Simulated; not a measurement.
**Ti2Hg: one candidate structure**

Aim: relax Ti2Hg from this start, AlB2 type (P6/mmm, No. 191), and see where it ends.

Computed with an electronic-structure code (DFT r2SCAN, scalar-relativistic, plane waves, PAW, unless a step's input says otherwise).

1 further run of the same task is left out (it didn't finish).

## Step 1: The system as given

Symmetry: P6/mmm, No. 191, hexagonal system. Conventional cell: a = 3.786 Å, b = 3.786 Å, c = 4.088 Å, α = 90.00°, β = 90.00°, γ = 120.00°. Around Ti (site symmetry -6m2) lie 3 Ti at 2.19 Å. Hg (site symmetry 6/mmm) has 12 Ti at 2.99 Å as nearest neighbours.

Structure file:

```cif
data_structure
_symmetry_space_group_name_H-M 'P6/mmm'
_symmetry_Int_Tables_number 191
_cell_length_a 3.7863
_cell_length_b 3.7863
_cell_length_c 4.0882
_cell_angle_alpha 90.000
_cell_angle_beta 90.000
_cell_angle_gamma 120.000
_cell_volume 50.76
loop_
_atom_site_label
_atom_site_type_symbol
_atom_site_symmetry_multiplicity
_atom_site_Wyckoff_symbol
_atom_site_fract_x
_atom_site_fract_y
_atom_site_fract_z
_atom_site_occupancy
Ti1 Ti 2 d 0.33333 0.66667 0.50000 1
Hg1 Hg 1 a 0.00000 0.00000 0.00000 1
```

## Step 2: Quick check of gap, pressure and forces

Contents of input.yaml:

```yaml
crystal:
  lattice:
    - [3.7863079319, 0.0, 0.0]
    - [-1.893153966, 3.2790388556, 0.0]
    - [0.0, 0.0, 4.0882062388]
  atoms:
    - { symbol: Ti, position: [0.3333333333, 0.6666666667, 0.5] }
    - { symbol: Ti, position: [0.6666666667, 0.3333333333, 0.5] }
    - { symbol: Hg, position: [0.0, 0.0, 0.0] }
basis:
  ecutwfc: 500
kpoints:
  mp_grid: { grid: [6, 6, 4] }
hamiltonian:
  xc: r2scan
scf:
  occupations: { method: gaussian, width: 0.1 }
  lower_state_search: "off"
output:
  forces: true
  stress: true
  eigenvalues: true
```

Run with:

```bash
dft run input.yaml --threads 1 --pin off --max-ram 2560MiB --backend cpu --events-out ev --progress --plain --runs-dir out
```

Output, cut to the lines that bear on the results:

```text
[...]
SCF converged after 8 iterations
Free energy (F): -18833.295919 eV
[...]
E sigma→0 (E₀):  -18833.284460 eV
Entropy (-TS):   -0.022918 eV (-7.639 meV/atom)
Fermi energy:    16.403663 eV
[...]
--- Forces (eV/Å), atoms counted from 1 ---
  atom   1  Ti    -0.00000000    -0.00000000     0.00000000
  atom   2  Ti     0.00000000     0.00000000     0.00000000
  atom   3  Hg    -0.00000000     0.00000000     0.00000000
[...]
--- Stress (GPa, compression-positive) ---
       18.431018       0.000000       0.000000
        0.000000      18.431018       0.000000
        0.000000       0.000000     -11.465225
  P = ⅓ Tr σ = 8.4656 GPa (84.656 kbar)
--- Band table (eV; the first three rows and the last of 21) ---
  k-point 0: bands = ["-101.4617", "-49.2797", "-49.2162", "-49.2162", "-42.6195", "-41.4605", "-18.6536", "-18.6536", "-17.6461", "-16.8589", "-16.4133", "-16.4133", "7.7699", "8.2223", "8.7131", "8.7131", "8.7166", "8.7166", "15.6015", "16.2740", "16.2740", "16.4909", "16.4909", [...]
[...]
```

It took 10 s on 1 thread of Intel Xeon Platinum 8259CL at 2.50GHz (Skylake/Cascade Lake), shared host; peak memory 0.52 GiB.

Read-out: pressure 8.5 GPa, largest force 0.00 eV/Å, gap on this mesh none (metal). Stress or forces are large, so a loose relaxation on a coarse mesh comes first.

## Step 3: Coarse relaxation

input.yaml: that of step 2 with these lines changed.

```diff
@@ -22 +22,6 @@
   eigenvalues: true
+relax:
+  adjacent_minimum: "off"
+  f_tol: 0.04
+  max_steps: 70
+  cell: { stress_tol: 0.4 }
```

Run with:

```bash
dft run input.yaml --threads 1 --pin off --max-ram 2560MiB --backend cpu --events-out ev --progress --plain --runs-dir out
```

Output:

```text
Warning: RAYON_NUM_THREADS=1 ignored (pool sized by the plan → 1); use --threads N
Engine: dft, x86_64-unknown-linux-gnu
Pseudopotentials: kind: paw
Pseudopotential: Ti, paw, valence charge 12, recommended cutoff 500 eV (meta_gga), Ti.paw
Pseudopotential: Hg, paw, valence charge 20, recommended cutoff 500 eV (meta_gga), Hg.paw
Functional definition: r2SCAN
  parameter k0 = 0.174
  parameter k1 = 0.065
  parameter a1 = 4.9479
  exchange = r2scan_x(k0 = k0, k1 = k1, a1 = a1)
  correlation = r2scan_c
Crystal: 3 atoms, lattice volume = 50.757 Å³
Basis set: ecut = 500 eV, 1275 PW (Γ), exchange–correlation on 120×120×120 points (64 copies of the dense FFT grid, shifted against one another)
Bands: 27, of which v1, the nominal top of the filled ones, is band 22 counted from 1 (21 counted from 0)
Symmetry: 24 space group operations
Space group: P6/mmm (ITA 191), of the structure as read, at distance tolerance 3.7e-5 Å
k-points: 21 of 144
Non-local potential: Ti, projectors of the file, l = 0: 3, l = 1: 2, l = 2: 3, l = 3: 1
Non-local potential: Hg, projectors of the file, l = 0: 3, l = 1: 2, l = 2: 2, l = 3: 1
PAW form: soft (Blöchl's): semilocal exchange-correlation on the pseudo side does not see the compensation charge
PAW frozen core: Ti, regenerated for the run's functional (the file was generated under x = pbe(κ = 0.804, μ = 0.2195149727645171), c = pbe(β = 0.06672455060314922))
PAW frozen core: Hg, regenerated for the run's functional (the file was generated under x = pbe(κ = 0.804, μ = 0.2195149727645171), c = pbe(β = 0.06672455060314922))
PAW one-centre angular grid: Ti, 590 points (default); XC on 160 Gauss nodes
PAW one-centre angular grid: Hg, 590 points (default); XC on 160 Gauss nodes
Initial density: superposition of atomic densities (neutral atoms: chi_scale 0, normalization atom), corrected by the library's trained network
Initial wavefunctions: pseudopotential atomic-orbital guess
Functional: x = r2scan, c = r2scan; τ floored in thin density (d = 2e-4 eV/Å³)
SCF iter   1: F=-18833.059382 eV  HF=-18833.129316 eV  |F-HF|=6.99e-2  |Δ(HF+E_count)|=         —  Δρ=2.27e-2  dr2=3.42e-1  dr2_τ=6.66e-2  ethr=1.77e-3  ⟨swp⟩=4.8  Hψ=2062  notcnv=0
preconditioner: auto → Kerker (q_TF=auto, 2.664 Å⁻¹)  [metal: Δε(μ)=0.018 eV  Ē_g=7.226 eV  σ=0.100 eV  W_gap=0.10  n_scr=20 (ndim 8)  ℏωp=23.3 eV  f_vac=0.000  D(μ)=4.86/eV (n_scr^D=70)]
SCF iter   2: F=-18833.273424 eV  HF=-18833.286878 eV  |F-HF|=1.35e-2  |Δ(HF+E_count)|=   1.58e-1  Δρ=8.96e-3  dr2=5.01e-2  dr2_τ=3.57e-3  ethr=7.77e-4  ⟨swp⟩=2.1  Hψ=1032  notcnv=0  defer=4
SCF iter   3: F=-18833.291614 eV  HF=-18833.293599 eV  |F-HF|=1.98e-3  |Δ(HF+E_count)|=   6.72e-3  Δρ=4.43e-3  dr2=1.21e-2  dr2_τ=5.88e-4  ethr=1.14e-4  ⟨swp⟩=2.0  Hψ=828  notcnv=0  defer=4
SCF iter   4: F=-18833.295841 eV  HF=-18833.295894 eV  |F-HF|=5.30e-5  |Δ(HF+E_count)|=   2.30e-3  Δρ=8.31e-4  dr2=3.65e-4  dr2_τ=1.97e-5  ethr=2.75e-5  ⟨swp⟩=2.4  Hψ=969  notcnv=0  defer=4
SCF iter   5: F=-18833.295890 eV  HF=-18833.295910 eV  |F-HF|=2.04e-5  |Δ(HF+E_count)|=   1.64e-5  Δρ=2.39e-4  dr2=6.47e-5  dr2_τ=1.38e-6  ethr=8.30e-7  ⟨swp⟩=2.0  Hψ=969  notcnv=0  defer=4
SCF iter   6: F=-18833.295917 eV  HF=-18833.295914 eV  |F-HF|=2.50e-6  |Δ(HF+E_count)|=   3.69e-6  Δρ=1.07e-4  dr2=6.72e-6  dr2_τ=1.39e-7  ethr=1.47e-7  ⟨swp⟩=2.0  Hψ=654  notcnv=0  defer=4
SCF iter   7: F=-18833.295918 eV  HF=-18833.295919 eV  |F-HF|=4.64e-7  |Δ(HF+E_count)|=   4.57e-6  Δρ=4.53e-5  dr2=1.51e-6  dr2_τ=7.15e-8  ethr=1.53e-8  ⟨swp⟩=2.3  Hψ=857  notcnv=0  defer=4
SCF iter   8: F=-18833.295919 eV  HF=-18833.295919 eV  |F-HF|=1.91e-8  |Δ(HF+E_count)|=   3.33e-7  Δρ=1.19e-5  dr2=6.77e-8  dr2_τ=1.18e-8  ethr=2.27e-10  ⟨swp⟩=4.0  Hψ=2293  notcnv=0
SCF 1 converged in 8 iterations: F = -18833.295919 eV  dr2 = 6.77e-8
relax step   1: F+E_penalty+E_count = -18833.29591896 eV  Δ(F+E_penalty+E_count) = +0.000e0 eV  max|allowed force component| = 2.961e-16 eV/Å  Δτ_max = 0.0000 Å  P = +8.466 GPa  Ω = 50.757 Å³  (8 SCF iters, dr2 threshold 1.00e-7 eV, accepted)
Crystal: 3 atoms, lattice volume = 51.221 Å³
Basis set: ecut = 500 eV, 1317 PW (Γ), exchange–correlation on 120×120×120 points (64 copies of the dense FFT grid, shifted against one another)
Initial density: handed on by an earlier stage of this run
Initial wavefunctions: those handed on with the density
iter 1 solved again at ethr=1.90e-4 eV; its pass at ethr=3.10e-3 eV (dr2=8.35e-2 eV) is discarded
SCF iter   1: F=-18833.728793 eV  HF=-18833.574008 eV  |F-HF|=1.55e-1  |Δ(HF+E_count)|=         —  Δρ=9.36e-3  dr2=8.40e-2  dr2_τ=2.28e-1  ethr=1.90e-4  ⟨swp⟩=1.0  Hψ=3299  notcnv=0
preconditioner: auto → Kerker (q_TF=auto, 2.660 Å⁻¹)  [metal: Δε(μ)=0.096 eV  Ē_g=6.924 eV  σ=0.100 eV  W_gap=0.43  n_scr=20 (ndim 8)  ℏωp=23.2 eV  f_vac=0.000  D(μ)=6.33/eV (n_scr^D=82)]
SCF iter   2: F=-18833.792094 eV  HF=-18833.795142 eV  |F-HF|=3.05e-3  |Δ(HF+E_count)|=   2.21e-1  Δρ=5.56e-3  dr2=1.43e-2  dr2_τ=1.34e-3  ethr=1.90e-4  ⟨swp⟩=2.0  Hψ=1047  notcnv=0
SCF iter   3: F=-18833.796193 eV  HF=-18833.796640 eV  |F-HF|=4.46e-4  |Δ(HF+E_count)|=   1.50e-3  Δρ=2.87e-3  dr2=3.88e-3  dr2_τ=1.45e-4  ethr=3.26e-5  ⟨swp⟩=1.4  Hψ=716  notcnv=0
SCF iter   4: F=-18833.797606 eV  HF=-18833.797416 eV  |F-HF|=1.90e-4  |Δ(HF+E_count)|=   7.76e-4  Δρ=8.26e-4  dr2=2.66e-4  dr2_τ=1.73e-5  ethr=8.82e-6  ⟨swp⟩=2.4  Hψ=871  notcnv=0
SCF iter   5: F=-18833.797700 eV  HF=-18833.797673 eV  |F-HF|=2.73e-5  |Δ(HF+E_count)|=   2.57e-4  Δρ=3.53e-4  dr2=4.62e-5  dr2_τ=2.42e-6  ethr=6.05e-7  ⟨swp⟩=2.3  Hψ=914  notcnv=0
SCF iter   6: F=-18833.797722 eV  HF=-18833.797717 eV  |F-HF|=4.63e-6  |Δ(HF+E_count)|=   4.42e-5  Δρ=1.81e-4  dr2=1.06e-5  dr2_τ=4.80e-7  ethr=1.05e-7  ⟨swp⟩=2.0  Hψ=897  notcnv=0
SCF iter   7: F=-18833.797725 eV  HF=-18833.797726 eV  |F-HF|=7.03e-7  |Δ(HF+E_count)|=   9.25e-6  Δρ=4.97e-5  dr2=2.09e-6  dr2_τ=6.22e-8  ethr=2.41e-8  ⟨swp⟩=2.0  Hψ=914  notcnv=0
SCF iter   8: F=-18833.797727 eV  HF=-18833.797727 eV  |F-HF|=3.42e-8  |Δ(HF+E_count)|=   3.61e-7  Δρ=2.51e-5  dr2=2.34e-7  dr2_τ=9.39e-9  ethr=6.82e-10  ⟨swp⟩=3.8  Hψ=2157  notcnv=0
SCF 2 converged in 8 iterations: F = -18833.797727 eV  dr2 = 2.34e-7
relax step   2: F+E_penalty+E_count = -18833.79772657 eV  Δ(F+E_penalty+E_count) = -5.018e-1 eV  max|allowed force component| = 4.441e-16 eV/Å  Δτ_max = 0.0000 Å  P = +7.101 GPa  Ω = 51.221 Å³  energy of the carried Pulay correction = +1.234e-5 eV  (8 SCF iters, dr2 threshold 3.00e-7 eV, accepted)
Crystal: 3 atoms, lattice volume = 52.727 Å³
Basis set: ecut = 500 eV, 1339 PW (Γ), exchange–correlation on 120×120×120 points (64 copies of the dense FFT grid, shifted against one another)
iter 1 solved again at ethr=5.55e-4 eV; its pass at ethr=3.10e-3 eV (dr2=2.44e-1 eV) is discarded
SCF iter   1: F=-18834.209379 eV  HF=-18834.048672 eV  |F-HF|=1.61e-1  |Δ(HF+E_count)|=         —  Δρ=1.62e-2  dr2=2.45e-1  dr2_τ=3.76e-1  ethr=5.55e-4  ⟨swp⟩=1.0  Hψ=3450  notcnv=0
preconditioner: auto → Kerker (q_TF=auto, 2.647 Å⁻¹)  [metal: Δε(μ)=0.078 eV  Ē_g=6.893 eV  σ=0.100 eV  W_gap=0.37  n_scr=20 (ndim 8)  ℏωp=22.9 eV  f_vac=0.000  D(μ)=7.43/eV (n_scr^D=130)]
SCF iter   2: F=-18834.368210 eV  HF=-18834.383086 eV  |F-HF|=1.49e-2  |Δ(HF+E_count)|=   3.34e-1  Δρ=6.12e-3  dr2=3.16e-2  dr2_τ=2.68e-3  ethr=5.55e-4  ⟨swp⟩=2.3  Hψ=955  notcnv=0
SCF iter   3: F=-18834.380342 eV  HF=-18834.382701 eV  |F-HF|=2.36e-3  |Δ(HF+E_count)|=   3.85e-4  Δρ=2.88e-3  dr2=6.23e-3  dr2_τ=2.29e-4  ethr=7.18e-5  ⟨swp⟩=1.1  Hψ=821  notcnv=0
SCF iter   4: F=-18834.382287 eV  HF=-18834.382276 eV  |F-HF|=1.18e-5  |Δ(HF+E_count)|=   4.25e-4  Δρ=7.28e-4  dr2=3.54e-4  dr2_τ=3.15e-5  ethr=1.42e-5  ⟨swp⟩=2.1  Hψ=798  notcnv=0
SCF iter   5: F=-18834.382353 eV  HF=-18834.382355 eV  |F-HF|=1.67e-6  |Δ(HF+E_count)|=   7.94e-5  Δρ=3.38e-4  dr2=7.45e-5  dr2_τ=3.30e-6  ethr=8.05e-7  ⟨swp⟩=2.7  Hψ=994  notcnv=0
SCF iter   6: F=-18834.382379 eV  HF=-18834.382377 eV  |F-HF|=2.09e-6  |Δ(HF+E_count)|=   2.20e-5  Δρ=1.24e-4  dr2=9.12e-6  dr2_τ=4.28e-7  ethr=1.69e-7  ⟨swp⟩=2.0  Hψ=897  notcnv=0
SCF iter   7: F=-18834.382383 eV  HF=-18834.382383 eV  |F-HF|=4.23e-8  |Δ(HF+E_count)|=   5.58e-6  Δρ=3.81e-5  dr2=1.28e-6  dr2_τ=3.67e-8  ethr=2.07e-8  ⟨swp⟩=2.0  Hψ=848  notcnv=0
SCF iter   8: F=-18834.382383 eV  HF=-18834.382383 eV  |F-HF|=6.34e-8  |Δ(HF+E_count)|=   5.86e-7  Δρ=1.06e-5  dr2=6.59e-8  dr2_τ=4.94e-9  ethr=6.82e-10  ⟨swp⟩=6.3  Hψ=2482  notcnv=0
SCF 3 converged in 8 iterations: F = -18834.382383 eV  dr2 = 6.59e-8
relax step   3: F+E_penalty+E_count = -18834.38238328 eV  Δ(F+E_penalty+E_count) = -5.847e-1 eV  max|allowed force component| = 1.357e-16 eV/Å  Δτ_max = 0.0000 Å  P = +3.540 GPa  Ω = 52.727 Å³  energy of the carried Pulay correction = -7.113e-4 eV  (8 SCF iters, dr2 threshold 3.00e-7 eV, accepted)
[... from here on, the SCF cycles and remarks between the steps are left out ...]
relax step   4: F+E_penalty+E_count = -18834.81475053 eV  Δ(F+E_penalty+E_count) = -4.324e-1 eV  max|allowed force component| = 2.282e-16 eV/Å  Δτ_max = 0.0000 Å  P = +3.350 GPa  Ω = 52.470 Å³  energy of the carried Pulay correction = -1.558e-4 eV  (7 SCF iters, dr2 threshold 3.00e-7 eV, accepted)
relax step   5: F+E_penalty+E_count = -18835.27324976 eV  Δ(F+E_penalty+E_count) = -4.585e-1 eV  max|allowed force component| = 1.727e-16 eV/Å  Δτ_max = 0.0000 Å  P = +2.947 GPa  Ω = 52.361 Å³  energy of the carried Pulay correction = +2.975e-4 eV  (8 SCF iters, dr2 threshold 3.00e-7 eV, accepted)
relax step   6: F+E_penalty+E_count = -18835.64008529 eV  Δ(F+E_penalty+E_count) = -3.668e-1 eV  max|allowed force component| = 3.701e-17 eV/Å  Δτ_max = 0.0000 Å  P = +3.436 GPa  Ω = 51.613 Å³  energy of the carried Pulay correction = +1.217e-3 eV  (7 SCF iters, dr2 threshold 3.00e-7 eV, accepted)
relax step   7: F+E_penalty+E_count = -18835.90518441 eV  Δ(F+E_penalty+E_count) = -2.651e-1 eV  max|allowed force component| = 3.084e-17 eV/Å  Δτ_max = 0.0000 Å  P = +2.274 GPa  Ω = 51.741 Å³  energy of the carried Pulay correction = +1.529e-3 eV  (7 SCF iters, dr2 threshold 3.00e-7 eV, accepted)
relax step   8: F+E_penalty+E_count = -18836.01202389 eV  Δ(F+E_penalty+E_count) = -1.068e-1 eV  max|allowed force component| = 7.401e-17 eV/Å  Δτ_max = 0.0000 Å  P = +0.120 GPa  Ω = 52.444 Å³  energy of the carried Pulay correction = +1.365e-3 eV  (7 SCF iters, dr2 threshold 3.00e-7 eV, accepted)
relax step   9: F+E_penalty+E_count = -18836.04296978 eV  Δ(F+E_penalty+E_count) = -3.095e-2 eV  max|allowed force component| = 5.551e-17 eV/Å  Δτ_max = 0.0000 Å  P = +1.003 GPa  Ω = 52.444 Å³  stress off target by 1.71e0 GPa  SCF on the basis re-selected at this cell (its energy is not comparable with the rows above)  (7 SCF iters)
relax step  10: F+E_penalty+E_count = -18836.04469395 eV  Δ(F+E_penalty+E_count) = -1.724e-3 eV  max|allowed force component| = 1.172e-16 eV/Å  Δτ_max = 0.0000 Å  P = +0.465 GPa  Ω = 52.826 Å³  energy of the carried Pulay correction = -3.180e-4 eV  (6 SCF iters, dr2 threshold 3.00e-7 eV, accepted)
relax step  11: F+E_penalty+E_count = -18836.04748149 eV  Δ(F+E_penalty+E_count) = -2.788e-3 eV  max|allowed force component| = 6.785e-17 eV/Å  Δτ_max = 0.0000 Å  P = +0.152 GPa  Ω = 52.898 Å³  energy of the carried Pulay correction = -3.565e-4 eV  (6 SCF iters, dr2 threshold 3.00e-7 eV, accepted)
Basis set: ecut = 500 eV, 1311 PW (Γ), exchange–correlation on 144×144×80 points (64 copies of the dense FFT grid, shifted against one another)
iter 1 solved again at ethr=1.37e-8 eV; its pass at ethr=3.10e-3 eV (dr2=6.01e-6 eV) is discarded
SCF iter   1: F=-18836.047869 eV  HF=-18836.047856 eV  |F-HF|=1.34e-5  |Δ(HF+E_count)|=         —  Δρ=8.64e-5  dr2=2.35e-7  dr2_τ=1.30e-6  ethr=1.37e-8  ⟨swp⟩=3.0  Hψ=3570  notcnv=0
preconditioner: auto → none  [metal: Δε(μ)=0.062 eV  Ē_g=6.545 eV  σ=0.100 eV  W_gap=0.34  n_scr=8 (ndim 8)  ℏωp=22.8 eV  f_vac=0.000  D(μ)=5.27/eV (n_scr^D=68)]
SCF iter   2: F=-18836.047867 eV  HF=-18836.047863 eV  |F-HF|=3.68e-6  |Δ(HF+E_count)|=   7.36e-6  Δρ=4.27e-5  dr2=6.06e-8  dr2_τ=3.08e-7  ethr=5.34e-10  ⟨swp⟩=2.4  Hψ=919  notcnv=0
SCF iter   3: F=-18836.047867 eV  HF=-18836.047867 eV  |F-HF|=9.09e-8  |Δ(HF+E_count)|=   3.56e-6  Δρ=1.22e-5  dr2=7.09e-8  dr2_τ=1.78e-8  ethr=1.38e-10  ⟨swp⟩=2.0  Hψ=1005  notcnv=0
SCF iter   4: F=-18836.047867 eV  HF=-18836.047867 eV  |F-HF|=1.60e-8  |Δ(HF+E_count)|=   1.23e-7  Δρ=3.83e-6  dr2=3.68e-9  dr2_τ=1.84e-9  ethr=1.38e-10  ⟨swp⟩=2.0  Hψ=783  notcnv=0
SCF iter   5: F=-18836.047867 eV  HF=-18836.047867 eV  |F-HF|=1.49e-10  |Δ(HF+E_count)|=   1.81e-8  Δρ=7.57e-7  dr2=1.60e-10  dr2_τ=1.72e-11  ethr=4.36e-12  ⟨swp⟩=4.1  Hψ=1770  notcnv=0
SCF 12 converged in 5 iterations: F = -18836.047867 eV  dr2 = 1.60e-10
relax step  12: F+E_penalty+E_count = -18836.04786665 eV  Δ(F+E_penalty+E_count) = -3.852e-4 eV  max|allowed force component| = 7.401e-17 eV/Å  Δτ_max = 0.0000 Å  P = +0.154 GPa  Ω = 52.898 Å³  stress off target by 2.65e-1 GPa  SCF on the basis re-selected at this cell (its energy is not comparable with the rows above)  (5 SCF iters)
basis re-selected at this cell: Δ(F+E_penalty+E_count) = -3.852e-4 eV, ΔP = +0.002 GPa vs the last step (what re-selecting the basis moved, of the pressure what is left beyond the Pulay correction that the steps carried, after the strain that the cell walked since its last selection, with what the two solves' SCF thresholds leave and, on support functions, any second-order correction that the steps lacked; it is no measure of the basis error at this ecutwfc). The dense FFT grid was sized anew with the basis: this SCF ran on 36×36×20 points, the steps before it on 36×36×24, so part of this shift can come from that change (see relax.cell in the input reference). This SCF's stress stands 2.65e-1 GPa from its target on what of the cell is left free (relax.cell.stress_tol is 4.00e-1 GPa) and its largest allowed force component is 7.40e-17 eV/Å (relax.f_tol is 4.00e-2 eV/Å): within both
SCF converged after 5 iterations
Free energy (F): -18836.047867 eV
Harris-Foulkes:  -18836.047867 eV  (|F-HF|=1.49e-10)
Internal energy: -18836.021492 eV  (E = F + TS)
E sigma→0 (E₀):  -18836.034679 eV
Entropy (-TS):   -0.026375 eV (-8.792 meV/atom)
Fermi energy:    15.888109 eV
--- Per-component energies (eV) ---
  E_band       = -680.603426
  E_kinetic    = 1150.284893
  E_local      = -3993.081469  (includes V_loc(G=0)·N_el)
  E_nonlocal   = 88.416111
  E_hartree    = 1705.652402
  E_xc         = -395.475376
  E_vxc        = -557.949389  (∫ρ·V_xc dr)
  E_paw        = -12083.588675  (= ΣΔE_a)
  E_vpaw       = -818.247473  (= ΣTr[D̂ρ^β])
  E_aug_tail   = 0.000626  (compensation charges beyond the density's cutoff)
  E_vtau       = 38.668065  (kinetic-family band-sum trace: ∫τ·v_τ [+ j·A + Jᵃ·Aᵃ] dr)
  E_ewald      = -5307.574162
  E_core_change = -0.655842  (= ΣΔE_core)
  E_smearing   = -0.026375  (= −TS)
  E_closure    = -0.000000  (closes the sum)
  Σ components = -18836.047867   (vs F -18836.047867, Δ=0.00e0)
--- Forces (eV/Å), atoms counted from 1 ---
  atom   1  Ti     0.00000000     0.00000000     0.00000000
  atom   2  Ti    -0.00000000    -0.00000000     0.00000000
  atom   3  Hg    -0.00000000    -0.00000000     0.00000000
  max |Σ_I F_I| component: 3.70e-17 eV/Å
--- Stress (GPa, compression-positive) ---
        0.098587       0.000000       0.000000
        0.000000       0.098587       0.000000
        0.000000       0.000000       0.265186
  P = ⅓ Tr σ = 0.1541 GPa (1.541 kbar)
--- Band table (eV; the first three rows and the last of 21) ---
  k-point 0: bands = ["-101.9513", "-49.7195", "-49.7195", "-49.7032", "-43.3656", "-43.2375", "-18.7389", "-18.7389", "-18.3171", "-18.3171", "-18.2306", "-18.1460", "5.9832", "7.3408", "8.0241", "8.0241", "9.1123", "9.1123", "14.0117", "14.0117", "14.6328", "15.2901", "16.0090", "16.0090", "18.1416", "18.1416", "19.2142"]
  k-point 1: bands = ["-101.9477", "-49.7886", "-49.7120", "-49.7120", "-43.3205", "-43.1953", "-18.6942", "-18.6942", "-18.5716", "-18.4574", "-18.2849", "-18.2849", "7.8968", "8.0067", "8.0067", "8.1105", "8.1105", "8.3235", "15.3026", "15.3026", "15.6717", "15.7805", "15.7805", "17.1461", "17.1461", "17.2846", "18.1848"]
  k-point 2: bands = ["-101.9442", "-49.8731", "-49.7044", "-49.7044", "-43.2749", "-43.1527", "-18.9004", "-18.7590", "-18.6491", "-18.6491", "-18.2524", "-18.2524", "7.1928", "7.1928", "8.1908", "8.1908", "8.8650", "12.6745", "14.0450", "15.1824", "15.1824", "16.2106", "16.2106", "17.0345", "17.0345", "17.5843", "17.5843"]
  k-point 20: bands = ["-101.9441", "-49.8730", "-49.7045", "-49.7045", "-43.2142", "-43.2142", "-18.8291", "-18.8291", "-18.7019", "-18.4524", "-18.4524", "-18.1976", "7.1914", "7.1914", "8.4421", "8.4421", "8.8853", "13.2330", "14.0590", "14.1279", "14.1279", "16.1869", "16.1869", "17.3224", "17.5744", "18.9722", "19.0046"]
--- Relaxed structure (10 steps of the walk, 10 accepted, 2 SCFs on fresh bases) ---
  F+E_penalty+E_count = -18836.04786665 eV   max|allowed force component| = 7.401e-17 eV/Å   (the final SCF, on the basis selected at the relaxed cell)
  cell:  # Å, volume = 52.8980 Å³
    - [4.735801230117962, 3.610657287795469e-11, 0.0]
    - [-2.3679006150902504, 4.101324172537696, 0.0]
    - [0.0, 0.0, 2.7234638044749997]
  atoms:
    - { symbol: Ti, position: [0.33333333333333337, 0.6666666666666667, 0.5] }
    - { symbol: Ti, position: [0.6666666666666667, 0.33333333333333337, 0.5] }
    - { symbol: Hg, position: [1.218188086740653e-34, 2.0393953977173178e-35, 0.0] }
```

It took 90 s on 1 thread of Intel Xeon Platinum 8259CL at 2.50GHz (Skylake/Cascade Lake), shared host; peak memory 0.56 GiB.

Step by step:

```
step  energy from step 1 (eV/cell)  largest force component (eV/Å)  pressure (GPa)  volume (Å³)
   1                        0.0000                          0.0000            8.47        50.76
   2                       -0.5018                          0.0000            7.10        51.22
   3                       -1.0865                          0.0000            3.54        52.73
   4                       -1.5188                          0.0000            3.35        52.47
   5                       -1.9773                          0.0000            2.95        52.36
   6                       -2.3442                          0.0000            3.44        51.61
   7                       -2.6093                          0.0000            2.27        51.74
   8                       -2.7161                          0.0000            0.12        52.44
   9                       -2.7471                          0.0000            1.00        52.44
  10                       -2.7488                          0.0000            0.47        52.83
  11                       -2.7516                          0.0000            0.15        52.90
  12                       -2.7519                          0.0000            0.15        52.90
```

Step 1 is the start. Steps 9, 12 each repeat the geometry before them on a plane-wave basis chosen anew, so the energy can jump there without any move.

|  | before | after | change |
| --- | --- | --- | --- |
| a (Å) | 3.786 | 4.736 | +25.1 % |
| b (Å) | 3.786 | 4.736 | +25.1 % |
| c (Å) | 4.088 | 2.723 | -33.4 % |
| volume (Å³/atom) | 16.92 | 17.63 | +4.2 % |
| shortest distance (Å) | 2.186 | 2.723 | +24.6 % |
| space group (0.01 Å) | P6/mmm | P6/mmm | same |

Forces and stress were held to the start's 24 operations: a distortion of lower symmetry was not tested.

(Part 1 of 2 ends here.)
